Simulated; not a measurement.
# SnTe (SMILES [Sn][Te]): PBE/def2-TZVPPD (core potential)

What is the electronic atomisation energy of SnTe at PBE/def2-TZVPPD (core potential)? 

The results are computed with an electronic-structure code.

18 further runs of the same task are left out: 18 set aside as unsound or not needed.

### 1 The structure to begin with

SnTe: 2 atoms, total charge 0, spin state singlet. As SMILES, `[Sn][Te]`. The shape is that of a PBE0-D4/def2-TZVP optimisation.

Bond lengths: Sn1–Te2 2.518 Å.

### 2 A single-point energy at PBE/def2-TZVPPD (core potential)

The input, in.yaml:

```yaml
crystal:
  periodic: [false, false, false]
  atoms:
    - {symbol: Sn, position_ang: [0.000000, 0.000000, 0.009440]}
    - {symbol: Te, position_ang: [-0.000000, -0.000000, 2.527330]}
basis:
  gaussian:
    orbitals: def2-TZVPPD.json
hamiltonian:
  xc: pbe
accuracy: high
output: {orbitals: {seedname: orbitals}}
```

The basis set def2-TZVPPD is read from a file made from the Basis Set Exchange's data (not shown).

On the command line:

```bash
$ dft run in.yaml --threads 1 --pin off --max-ram 3480MiB --events-out events.jsonl --progress --plain --runs-dir runs
```

Output:

```text
Warning: RAYON_NUM_THREADS=1 ignored (pool sized by the plan → 1); use --threads N
Functional definition: PBE
  name "PBE"
  parameter kappa = 0.804
  parameter beta = 0.06672455060314922
  exchange = pbe_x(kappa = kappa, mu = beta*pi^2/3)
  correlation = pbe_c(beta = beta)
2004 factors; integrals over basis functions are off by at most 2.3e-9 eV
mean field evaluation 1: about -13124.7619 eV, gradient 2.0e1 eV
mean field evaluation 2: about -13091.0493 eV, gradient 8.6e1 eV
mean field evaluation 4: about -13126.2015 eV, gradient 5.5e0 eV
mean field evaluation 8: about -13126.2856 eV, gradient 1.3e-1 eV
mean field evaluation 16: about -13126.2856 eV, gradient 5.2e-5 eV
mean field -13126.28564132 eV, -482.3821000025 hartree, gradient 2.2e-8 eV, S^2 0.000000; 0 other end points of the search recorded, 0 dependent functions left out
reference -13126.28564478 eV, -482.3821001297 hartree; 23, 23 occupied and 92, 92 virtual orbitals, 2004 factors
Total energy: -13126.28564478 eV, -482.3821001297 hartree
```

Wall time 9 s (1 thread of Arm Neoverse V1, shared host); peak memory 0.29 GiB.

### 3 The Sn atom, same level

The input, job.yaml:

```yaml
crystal:
  periodic: [false, false, false]
  atoms:
    - {symbol: Sn, position_ang: [0.000000, 0.000000, 0.000000]}
basis:
  gaussian:
    orbitals: def2-TZVPPD.json
magnetization:
  spin_polarized: true
  initial_magnetization: 2
hamiltonian:
  xc: pbe
accuracy: high
```

The basis set def2-TZVPPD is read from a file made from the Basis Set Exchange's data (not shown).

Run the same way, it converges to -214.24945 Eh (log not shown).

### 4 The Te atom

The input, molecule.yaml:

```yaml
crystal:
  periodic: [false, false, false]
  atoms:
    - {symbol: Te, position_ang: [0.000000, 0.000000, 0.000000]}
basis:
  gaussian:
    orbitals: def2-TZVPPD.json
accuracy: high
hamiltonian:
  xc: pbe
magnetization:
  spin_polarized: true
  initial_magnetization: 2
```

The basis set def2-TZVPPD is read from a file made from the Basis Set Exchange's data (not shown).

Run the same way, it converges to -267.97324 Eh (log not shown).

### 5 Results

At PBE/def2-TZVPPD (core potential):

| quantity | value |
| --- | --- |
| molecule: total energy | -482.38210 Eh |
| molecule: HOMO energy | -5.84 eV |
| molecule: LUMO energy | -3.25 eV |
| molecule: HOMO–LUMO gap | 2.58 eV |
| Sn atom: total energy | -214.24945 Eh |
| Sn atom: ⟨S²⟩ | 2.002 |
| Te atom: total energy | -267.97324 Eh |
| Te atom: ⟨S²⟩ | 2.003 |
| electronic atomisation energy | 4.338 eV |

In words: Taking the molecule apart into free atoms costs 4.34 eV (419 kJ/mol), before zero-point energy and without spin-orbit coupling.
